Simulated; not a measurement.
# DyGe3P: one candidate of a structure search, part 2 of 2

Where does this trial cell of DyGe3P go when cell and atoms are let free?

DFT PBE, scalar-relativistic, plane waves, PAW; 4f electrons in the core of a trivalent norm-conserving potential. Earlier steps stand in the parts before.

**4. Relaxation on the finer mesh**

The end of the coarse run is made exact in the group found at a tolerance of 0.06 Å and reduced to its primitive cell.

input.yaml reads:

```yaml
crystal:
  lattice:
    - [4.7677870765, 0.0, 0.0]
    - [0.0, 4.7677870765, 0.0]
    - [0.0, 0.0, 4.7677870765]
  atoms:
    - { symbol: Dy, position: [0.5, 0.5, 0.5] }
    - { symbol: Ge, position: [0.5, 0.0, 0.0] }
    - { symbol: Ge, position: [0.0, 0.5, 0.0] }
    - { symbol: Ge, position: [0.0, 0.0, 0.5] }
    - { symbol: P, position: [0.0, 0.0, 0.0] }
basis:
  ecutwfc: 630
kpoints:
  mp_grid: { grid: [8, 8, 8] }
hamiltonian:
  xc: pbe
  pseudopotentials:
    kind: paw
    paw: { Dy: "pseudopotentials/pbe/nc/lanthanide_3plus/Dy.nc.paw" }
scf:
  occupations: { method: gaussian, width: 0.1 }
output:
  forces: true
  stress: true
  eigenvalues: true
  write_density: true
  write_potential: true
  elf: true
  volumetric_format: npy
relax:
  adjacent_minimum: "off"
  f_tol: 0.01
  max_steps: 80
  cell: { stress_tol: 0.05 }
```

Command:

```bash
> dft run input.yaml --threads 1 --pin off --max-ram 2560MiB --backend cpu --events-out ev --progress --plain --runs-dir out
```

Standard output:

```text
Warning: RAYON_NUM_THREADS=1 ignored (pool sized by the plan → 1); use --threads N
Dy: read from a norm-conserving record beside PAW files; such a site has no one-centre terms, and under a hybrid no exact exchange with its core (scaled_semilocal), whatever hamiltonian.pseudopotentials.frozen_core_exchange says
Engine: dft, x86_64-unknown-linux-gnu
Pseudopotentials: kind: paw
Pseudopotential: Dy, nc, valence charge 11, recommended cutoff 625.861884 eV (normal), <dir>
Pseudopotential: Ge, paw, valence charge 14, recommended cutoff 420 eV (normal), Ge.paw
Pseudopotential: P, paw, valence charge 5, recommended cutoff 420 eV (normal), P.paw
Functional definition: PBE
  parameter kappa = 0.804
  parameter beta = 0.06672455060314922
  exchange = pbe_x(kappa = kappa, mu = beta*pi^2/3)
  correlation = pbe_c(beta = beta)
Crystal: 5 atoms, lattice volume = 108.380 Å³
Basis set: ecut = 630 eV, 3887 PW (Γ), exchange–correlation on 80×80×80 points (8 copies of the dense FFT grid, shifted against one another)
Bands: 35, of which v1, the nominal top of the filled ones, is band 29 counted from 1 (28 counted from 0)
Symmetry: 48 space group operations
Space group: Pm-3m (ITA 221), of the structure as read, at distance tolerance 4.8e-5 Å
k-points: 35 of 512
Non-local potential: Dy, projectors of the file, l = 0: 2, l = 1: 2, l = 2: 2, l = 3: 1
Non-local potential: Ge, projectors of the file, l = 0: 2, l = 1: 2, l = 2: 3, l = 3: 1
Non-local potential: P, projectors of the file, l = 0: 2, l = 1: 2, l = 2: 2
PAW form: soft (Blöchl's): semilocal exchange-correlation on the pseudo side does not see the compensation charge
PAW one-centre angular grid: Ge, 590 points (default); XC on 64 Gauss nodes
PAW one-centre angular grid: P, 110 points (default); XC on 64 Gauss nodes
Initial density: superposition of atomic densities (chi_scale 0.1, normalization cell, long waves kept (reshape's long-wave potential 0.00 eV rms))
Initial wavefunctions: pseudopotential atomic-orbital guess
Functional: x = pbe(κ = 0.804, μ = 0.2195149727645171), c = pbe(β = 0.06672455060314922)
SCF iter   1: F=—  HF=-14821.026011 eV  |F-HF|=—  |Δ(HF+E_count)|=         —  Δρ=2.45e-2  dr2=1.04e0  ethr=3.10e-3  ⟨swp⟩=8.3  Hψ=5659  notcnv=0
preconditioner: auto → Kerker (q_TF=auto, 2.458 Å⁻¹)  [metal: Δε(μ)=0.023 eV  Ē_g=18.457 eV  σ=0.100 eV  W_gap=0.13  n_scr=26 (ndim 8)  ℏωp=26.7 eV  f_vac=0.000  D(μ)=4.90/eV (n_scr^D=32)]
SCF iter   2: F=—  HF=-14820.784670 eV  |F-HF|=—  |Δ(HF+E_count)|=   2.41e-1  Δρ=1.30e-2  dr2=2.42e-1  ethr=1.79e-3  ⟨swp⟩=3.7  Hψ=2764  notcnv=0  defer=23
SCF iter   3: F=—  HF=-14820.724408 eV  |F-HF|=—  |Δ(HF+E_count)|=   6.03e-2  Δρ=4.50e-3  dr2=2.33e-2  ethr=4.18e-4  ⟨swp⟩=3.4  Hψ=2660  notcnv=0  defer=23
SCF iter   4: F=—  HF=-14820.714325 eV  |F-HF|=—  |Δ(HF+E_count)|=   1.01e-2  Δρ=1.21e-3  dr2=1.58e-3  ethr=4.02e-5  ⟨swp⟩=3.2  Hψ=2962  notcnv=0  defer=23
SCF iter   5: F=—  HF=-14820.714366 eV  |F-HF|=—  |Δ(HF+E_count)|=   4.18e-5  Δρ=2.72e-4  dr2=1.93e-4  ethr=2.73e-6  ⟨swp⟩=2.5  Hψ=2341  notcnv=0  defer=23
SCF iter   6: F=—  HF=-14820.714315 eV  |F-HF|=—  |Δ(HF+E_count)|=   5.10e-5  Δρ=9.51e-5  dr2=1.42e-5  ethr=3.33e-7  ⟨swp⟩=3.3  Hψ=2164  notcnv=0  defer=23
SCF iter   7: F=—  HF=-14820.714354 eV  |F-HF|=—  |Δ(HF+E_count)|=   3.84e-5  Δρ=1.90e-5  dr2=4.53e-7  ethr=2.44e-8  ⟨swp⟩=2.5  Hψ=2006  notcnv=0  defer=23
SCF iter   8: F=-14820.714354 eV  HF=-14820.714354 eV  |F-HF|=5.77e-8  |Δ(HF+E_count)|=   1.27e-7  Δρ=5.68e-6  dr2=9.07e-8  ethr=1.72e-10  ⟨swp⟩=18.7  Hψ=11296  notcnv=0
SCF 1 converged in 8 iterations: F = -14820.714354 eV  dr2 = 9.07e-8
relax step   1: F+E_penalty+E_count = -14820.71435372 eV  Δ(F+E_penalty+E_count) = +0.000e0 eV  max|allowed force component| = 1.753e-29 eV/Å  Δτ_max = 0.0000 Å  P = +2.181 GPa  Ω = 108.380 Å³  (8 SCF iters, dr2 threshold 1.00e-7 eV, accepted)
Crystal: 5 atoms, lattice volume = 111.333 Å³
Basis set: ecut = 630 eV, 3911 PW (Γ), exchange–correlation on 80×80×80 points (8 copies of the dense FFT grid, shifted against one another)
Initial density: handed on by an earlier stage of this run
Initial wavefunctions: those handed on with the density
iter 1 solved again at ethr=4.08e-6 eV; its pass at ethr=3.10e-3 eV (dr2=2.36e-3 eV) is discarded
SCF iter   1: F=—  HF=-14820.737942 eV  |F-HF|=—  |Δ(HF+E_count)|=         —  Δρ=1.03e-3  dr2=2.29e-3  ethr=4.08e-6  ⟨swp⟩=2.5  Hψ=7762  notcnv=0
preconditioner: auto → Kerker (q_TF=auto, 2.447 Å⁻¹)  [metal: Δε(μ)=0.026 eV  Ē_g=19.231 eV  σ=0.100 eV  W_gap=0.14  n_scr=26 (ndim 8)  ℏωp=26.3 eV  f_vac=0.000  D(μ)=4.43/eV (n_scr^D=32)]
SCF iter   2: F=—  HF=-14820.737490 eV  |F-HF|=—  |Δ(HF+E_count)|=   4.52e-4  Δρ=5.99e-4  dr2=7.44e-4  ethr=3.95e-6  ⟨swp⟩=2.0  Hψ=1628  notcnv=0
SCF iter   3: F=—  HF=-14820.737299 eV  |F-HF|=—  |Δ(HF+E_count)|=   1.91e-4  Δρ=1.22e-4  dr2=1.69e-5  ethr=1.28e-6  ⟨swp⟩=3.2  Hψ=2207  notcnv=0
SCF iter   4: F=—  HF=-14820.737324 eV  |F-HF|=—  |Δ(HF+E_count)|=   2.50e-5  Δρ=4.67e-5  dr2=2.15e-6  ethr=2.91e-8  ⟨swp⟩=3.1  Hψ=2804  notcnv=0
SCF iter   5: F=-14820.737324 eV  HF=-14820.737324 eV  |F-HF|=2.68e-8  |Δ(HF+E_count)|=   1.95e-7  Δρ=1.25e-5  dr2=1.97e-7  ethr=8.62e-10  ⟨swp⟩=16.2  Hψ=11316  notcnv=0
SCF 2 converged in 5 iterations: F = -14820.737324 eV  dr2 = 1.97e-7
relax step   2: F+E_penalty+E_count = -14820.73732445 eV  Δ(F+E_penalty+E_count) = -2.297e-2 eV  max|allowed force component| = 7.836e-30 eV/Å  Δτ_max = 0.0000 Å  P = +0.409 GPa  Ω = 111.333 Å³  energy of the carried Pulay correction = -5.492e-4 eV  (5 SCF iters, dr2 threshold 5.00e-7 eV, accepted)
Crystal: 5 atoms, lattice volume = 112.039 Å³
Basis set: ecut = 630 eV, 3959 PW (Γ), exchange–correlation on 80×80×80 points (8 copies of the dense FFT grid, shifted against one another)
iter 1 solved again at ethr=2.34e-7 eV; its pass at ethr=3.10e-3 eV (dr2=1.36e-4 eV) is discarded
SCF iter   1: F=—  HF=-14820.738135 eV  |F-HF|=—  |Δ(HF+E_count)|=         —  Δρ=2.40e-4  dr2=1.25e-4  ethr=2.34e-7  ⟨swp⟩=3.7  Hψ=6986  notcnv=0
preconditioner: auto → Kerker (q_TF=auto, 2.445 Å⁻¹)  [metal: Δε(μ)=0.014 eV  Ē_g=19.206 eV  σ=0.100 eV  W_gap=0.08  n_scr=26 (ndim 8)  ℏωp=26.3 eV  f_vac=0.000  D(μ)=4.41/eV (n_scr^D=32)]
SCF iter   2: F=—  HF=-14820.738143 eV  |F-HF|=—  |Δ(HF+E_count)|=   7.75e-6  Δρ=1.40e-4  dr2=4.15e-5  ethr=2.16e-7  ⟨swp⟩=1.9  Hψ=1406  notcnv=0
SCF iter   3: F=—  HF=-14820.738132 eV  |F-HF|=—  |Δ(HF+E_count)|=   1.02e-5  Δρ=2.58e-5  dr2=6.86e-7  ethr=7.15e-8  ⟨swp⟩=3.1  Hψ=2112  notcnv=0
SCF iter   4: F=-14820.738132 eV  HF=-14820.738132 eV  |F-HF|=2.55e-8  |Δ(HF+E_count)|=   1.50e-7  Δρ=1.14e-5  dr2=1.39e-7  ethr=7.22e-10  ⟨swp⟩=16.2  Hψ=11520  notcnv=0
SCF 3 converged in 4 iterations: F = -14820.738132 eV  dr2 = 1.39e-7
  Residual-converged pass: ⟨swp⟩=1.0  Hψ=1366  notcnv=0  max |occ|·‖R‖ = 7.0e-9 eV (tolerance 1.0e-8 eV)  dr2=1.39e-7  dr2_onsite=1.47e-8  max |Δocc| = 1.4e-10
relax step   3: F+E_penalty+E_count = -14820.73813221 eV  Δ(F+E_penalty+E_count) = -8.078e-4 eV  max|allowed force component| = 2.532e-29 eV/Å  Δτ_max = 0.0000 Å  P = +0.018 GPa  Ω = 112.039 Å³  energy of the carried Pulay correction = -6.782e-4 eV  (4 SCF iters, dr2 threshold 4.19e-7 eV, accepted)
Initial wavefunctions: pseudopotential atomic-orbital guess (no wavefunctions were taken with the density)
iter 1 solved again at ethr=9.91e-8 eV; its pass at ethr=3.10e-3 eV (dr2=5.75e-5 eV) is discarded
SCF iter   1: F=—  HF=-14820.738788 eV  |F-HF|=—  |Δ(HF+E_count)|=         —  Δρ=1.34e-4  dr2=6.62e-7  ethr=9.91e-8  ⟨swp⟩=6.2  Hψ=10098  notcnv=0
preconditioner: auto → Kerker (q_TF=auto, 2.445 Å⁻¹)  [metal: Δε(μ)=0.015 eV  Ē_g=19.200 eV  σ=0.100 eV  W_gap=0.08  n_scr=26 (ndim 8)  ℏωp=26.3 eV  f_vac=0.000  D(μ)=4.41/eV (n_scr^D=32)]
SCF iter   2: F=—  HF=-14820.738944 eV  |F-HF|=—  |Δ(HF+E_count)|=   1.56e-4  Δρ=6.84e-5  dr2=2.01e-7  ethr=1.14e-9  ⟨swp⟩=3.1  Hψ=2660  notcnv=0
SCF iter   3: F=—  HF=-14820.738984 eV  |F-HF|=—  |Δ(HF+E_count)|=   4.03e-5  Δρ=3.53e-6  dr2=1.27e-8  ethr=3.47e-10  ⟨swp⟩=2.0  Hψ=2207  notcnv=0
SCF iter   4: F=—  HF=-14820.738984 eV  |F-HF|=—  |Δ(HF+E_count)|=   4.71e-8  Δρ=2.72e-6  dr2=4.08e-9  ethr=2.20e-11  ⟨swp⟩=2.8  Hψ=2454  notcnv=0
SCF iter   5: F=—  HF=-14820.738984 eV  |F-HF|=—  |Δ(HF+E_count)|=   4.84e-8  Δρ=4.93e-7  dr2=1.84e-10  ethr=7.03e-12  ⟨swp⟩=2.5  Hψ=2368  notcnv=0
SCF iter   6: F=-14820.738984 eV  HF=-14820.738984 eV  |F-HF|=1.09e-11  |Δ(HF+E_count)|=  1.67e-10  Δρ=1.79e-7  dr2=2.38e-11  ethr=1.00e-12  ⟨swp⟩=11.3  Hψ=7781  notcnv=0
SCF 4 converged in 6 iterations: F = -14820.738984 eV  dr2 = 2.38e-11
relax step   4: F+E_penalty+E_count = -14820.73898431 eV  Δ(F+E_penalty+E_count) = -8.521e-4 eV  max|allowed force component| = 3.290e-29 eV/Å  Δτ_max = 0.0000 Å  P = +0.034 GPa  Ω = 112.039 Å³  stress off target by 3.39e-2 GPa  SCF on the basis re-selected at this cell (its energy is not comparable with the rows above)  (6 SCF iters)
basis re-selected at this cell: Δ(F+E_penalty+E_count) = -8.521e-4 eV, ΔP = +0.016 GPa vs the last step (what re-selecting the basis moved, of the pressure what is left beyond the Pulay correction that the steps carried, after the strain that the cell walked since its last selection, with what the two solves' SCF thresholds leave and, on support functions, any second-order correction that the steps lacked; it is no measure of the basis error at this ecutwfc). This SCF's stress stands 3.39e-2 GPa from its target on what of the cell is left free (relax.cell.stress_tol is 5.00e-2 GPa) and its largest allowed force component is 3.29e-29 eV/Å (relax.f_tol is 1.00e-2 eV/Å): within both
SCF converged after 6 iterations
Free energy (F): -14820.738984 eV
Harris-Foulkes:  -14820.738984 eV  (|F-HF|=1.09e-11)
Internal energy: -14820.716941 eV  (E = F + TS)
E sigma→0 (E₀):  -14820.727963 eV
Entropy (-TS):   -0.022043 eV (-4.409 meV/atom)
Fermi energy:    9.706491 eV
--- Per-component energies (eV) ---
  E_band       = -517.346421
  E_kinetic    = 687.082105
  E_local      = -7832.789950  (includes V_loc(G=0)·N_el)
  E_nonlocal   = 1306.302543
  E_hartree    = 3354.043924
  E_xc         = -584.944340
  E_vxc        = -453.897436  (∫ρ·V_xc dr)
  E_paw        = -6621.241323  (= ΣΔE_a)
  E_vpaw       = -932.131631  (= ΣTr[D̂ρ^β])
  E_aug_tail   = 0.000194  (compensation charges beyond the density's cutoff)
  E_ewald      = -5129.170093
  E_smearing   = -0.022043  (= −TS)
  E_closure    = -0.000000  (closes the sum)
  Σ components = -14820.738984   (vs F -14820.738984, Δ=0.00e0)
--- Forces (eV/Å), atoms counted from 1 ---
  atom   1  Dy    -0.00000000     0.00000000     0.00000000
  atom   2  Ge    -0.00000000    -0.00000000     0.00000000
  atom   3  Ge    -0.00000000    -0.00000000    -0.00000000
  atom   4  Ge     0.00000000     0.00000000     0.00000000
  atom   5  P      0.00000000    -0.00000000    -0.00000000
  max |Σ_I F_I| component: 3.69e-29 eV/Å
--- Stress (GPa, compression-positive) ---
        0.033933       0.000000       0.000000
        0.000000       0.033933      -0.000000
        0.000000      -0.000000       0.033933
  P = ⅓ Tr σ = 0.0339 GPa (0.339 kbar)
--- Band table (eV; the first three rows and the last of 35) ---
  k-point 0: bands = ["-39.0022", "-14.8627", "-14.8030", "-14.8030", "-14.8029", "-14.8029", "-14.8029", "-14.7829", "-14.7829", "-14.7816", "-14.7816", "-14.7816", "-14.7600", "-14.7559", "-14.7559", "-14.7559", "-14.6713", "-14.6713", "-14.6713", "-3.8011", "2.6755", "2.6755", "3.9871", "3.9871", "3.9871", "4.2618", "10.7777", "10.7777", "10.7777", "10.9082", "10.9082", "10.9338", "10.9338", "10.9338", "10.9810"]
  k-point 1: bands = ["-39.0022", "-14.8616", "-14.8054", "-14.8030", "-14.8026", "-14.8025", "-14.8025", "-14.7858", "-14.7858", "-14.7833", "-14.7821", "-14.7818", "-14.7607", "-14.7578", "-14.7578", "-14.7559", "-14.6709", "-14.6653", "-14.6653", "-3.7421", "2.0146", "2.7093", "3.7883", "4.0187", "4.0187", "5.4042", "9.7850", "10.1215", "10.1215", "10.1736", "10.5661", "10.5661", "11.0241", "11.0870", "11.9549"]
  k-point 2: bands = ["-39.0021", "-14.8593", "-14.8110", "-14.8056", "-14.8056", "-14.8030", "-14.8020", "-14.7899", "-14.7899", "-14.7843", "-14.7824", "-14.7799", "-14.7628", "-14.7628", "-14.7627", "-14.7559", "-14.6702", "-14.6526", "-14.6526", "-3.5841", "1.0406", "2.7952", "3.9214", "4.0985", "4.0985", "7.0741", "8.8727", "9.2758", "9.4754", "9.4754", "10.1404", "10.1404", "11.1368", "11.4402", "13.0671"]
  k-point 34: bands = ["-39.0017", "-14.8235", "-14.8235", "-14.8235", "-14.7931", "-14.7877", "-14.7877", "-14.7877", "-14.7798", "-14.7798", "-14.7798", "-14.7787", "-14.7787", "-14.7594", "-14.7594", "-14.7594", "-14.6822", "-14.6822", "-14.6822", "-2.3203", "0.5536", "0.5536", "0.5536", "6.3665", "6.3665", "6.3665", "10.1707", "10.7516", "10.7516", "10.7516", "11.3456", "11.3456", "12.2046", "12.2046", "12.8561"]
--- Relaxed structure (3 steps of the walk, 3 accepted, 1 SCFs on fresh bases) ---
  F+E_penalty+E_count = -14820.73898431 eV   max|allowed force component| = 3.290e-29 eV/Å   (the final SCF, on the basis selected at the relaxed cell)
  cell:  # Å, volume = 112.0386 Å³
    - [4.8208381916451755, 1.4765462906968805e-33, -1.2839532962581572e-34]
    - [1.861732279574328e-33, 4.8208381916451755, 0.0]
    - [-1.2839532962581572e-34, 0.0, 4.8208381916451755]
  atoms:
    - { symbol: Dy, position: [0.49999999999999994, 0.49999999999999994, 0.49999999999999994] }
    - { symbol: Ge, position: [0.49999999999999994, -2.6193094158903517e-47, -3.9797466533272793e-48] }
    - { symbol: Ge, position: [-1.4075003858725585e-35, 0.49999999999999994, -3.9800260372215807e-48] }
    - { symbol: Ge, position: [-1.4390586904867435e-35, -8.4155478977785e-37, 0.49999999999999994] }
    - { symbol: P, position: [-3.976346381578437e-36, 2.3142756718466084e-36, 2.52466436929773e-36] }
```

Wall time 23 s (1 thread of AMD EPYC 9R45 (Zen 5), shared host); peak memory 0.57 GiB.

Relaxation path:

| step | E - E(step 1) (eV/cell) | largest force component (eV/Å) | pressure (GPa) | volume (Å³) |
| --- | --- | --- | --- | --- |
| 1 | 0.0000 | 0.0000 | 2.18 | 108.38 |
| 2 | -0.0230 | 0.0000 | 0.41 | 111.33 |
| 3 | -0.0238 | 0.0000 | 0.02 | 112.04 |
| 4 | -0.0246 | 0.0000 | 0.03 | 112.04 |

Step 1 is the start. Step 4 repeats the geometry before it on a plane-wave basis chosen anew for that cell, so its energy need not be comparable with the rows above.

|  | before | after | change |
| --- | --- | --- | --- |
| a (Å) | 4.768 | 4.821 | +1.1 % |
| b (Å) | 4.768 | 4.821 | +1.1 % |
| c (Å) | 4.768 | 4.821 | +1.1 % |
| volume (Å³/atom) | 21.68 | 22.41 | +3.4 % |
| shortest distance (Å) | 2.384 | 2.410 | +1.1 % |
| space group (0.01 Å) | Pm-3m | Pm-3m | same |

The run keeps the 48 symmetry operations of the start, so it could not have lowered the symmetry.

Density in a lattice plane of the grid's cell (edges 4.82 and 4.82 Å, at 0.000 of the third edge), which holds Ge and P.

Ten even steps from '0' (0.06 e/Å³) to '9' (50.69 e/Å³):
```
000000000013531000000000
000000000000100000000000
000000000000000000000000
000000000000000000000000
000000000000000000000000
000000000000000000000000
000000000000000000000000
100000000000000000000000
531000000000000000000013
961000000000000000000016
531000000000000000000013
100000000000000000000000
000000000000000000000000
000000000000000000000000
000000000000000000000000
000000000000000000000000
000000000000000000000000
000000000000100000000000
000000000013531000000000
000000000026962000000000
```
Columns run along the first of these edges and rows up along the second, over one cell in 24 and 20 even steps from the bottom left corner. Atoms in the plane (fractional): Ge at (0.50, 1.00), Ge at (1.00, 0.50), P at (1.00, 0.00).

ELF in the same plane.

Values, 12 rows by 12 columns:
```
0.17 0.51 0.76 0.57 0.40 0.21 0.07 0.21 0.40 0.57 0.76 0.51
0.83 0.76 0.58 0.37 0.40 0.41 0.40 0.41 0.40 0.37 0.58 0.76
0.64 0.57 0.37 0.22 0.31 0.49 0.53 0.49 0.31 0.22 0.37 0.57
0.39 0.40 0.40 0.31 0.25 0.34 0.41 0.34 0.25 0.31 0.40 0.40
0.08 0.21 0.41 0.49 0.34 0.25 0.25 0.25 0.34 0.49 0.41 0.21
0.15 0.07 0.40 0.53 0.41 0.25 0.21 0.25 0.41 0.53 0.40 0.07
0.08 0.21 0.41 0.49 0.34 0.25 0.25 0.25 0.34 0.49 0.41 0.21
0.39 0.40 0.40 0.31 0.25 0.34 0.41 0.34 0.25 0.31 0.40 0.40
0.64 0.57 0.37 0.22 0.31 0.49 0.53 0.49 0.31 0.22 0.37 0.57
0.83 0.76 0.58 0.37 0.40 0.41 0.40 0.41 0.40 0.37 0.58 0.76
0.17 0.51 0.76 0.57 0.40 0.21 0.07 0.21 0.40 0.57 0.76 0.51
0.04 0.17 0.83 0.64 0.39 0.08 0.15 0.08 0.39 0.64 0.83 0.17
```
Columns run along the first of these edges and rows up along the second, over one cell in 12 and 12 even steps from the bottom left corner. Atoms in the plane (fractional): Ge at (0.50, 1.00), Ge at (1.00, 0.50), P at (1.00, 0.00).

Both are smooth fields of the valence electrons: close to the nuclei they are not physical.

The highest ELF values outside the cores: 0.84 on the P–Ge line, 0.8 Å from P; 0.59 beside Ge, off the lines to its neighbours, 1.2 Å from Ge.

**5. What came out**

What follows sums up all 2 parts.

| quantity | value |
| --- | --- |
| symmetry at the end (tolerance 0.05 Å) | space group Pm-3m (No. 221) |
| conventional cell | a = 4.821 Å, b = 4.821 Å, c = 4.821 Å, α = 90.00°, β = 90.00°, γ = 90.00° |
| volume | 22.41 Å³/atom |
| energy over the elements, black P | +0.21 eV/atom |
| gap on the mesh | none (metal) |

**Reading.** The space group Pm-3m (No. 221) is kept, at nearly the size of the first guess. With a positive formation energy it can't be a ground state. No finished test with a distortion of lower symmetry is shown, so the end may be a saddle point. The runs treat Dy without spin-orbit coupling. The lanthanide's 4f electrons sit in the core of its potential, so it is trivalent by construction and shows no f bands or moments.
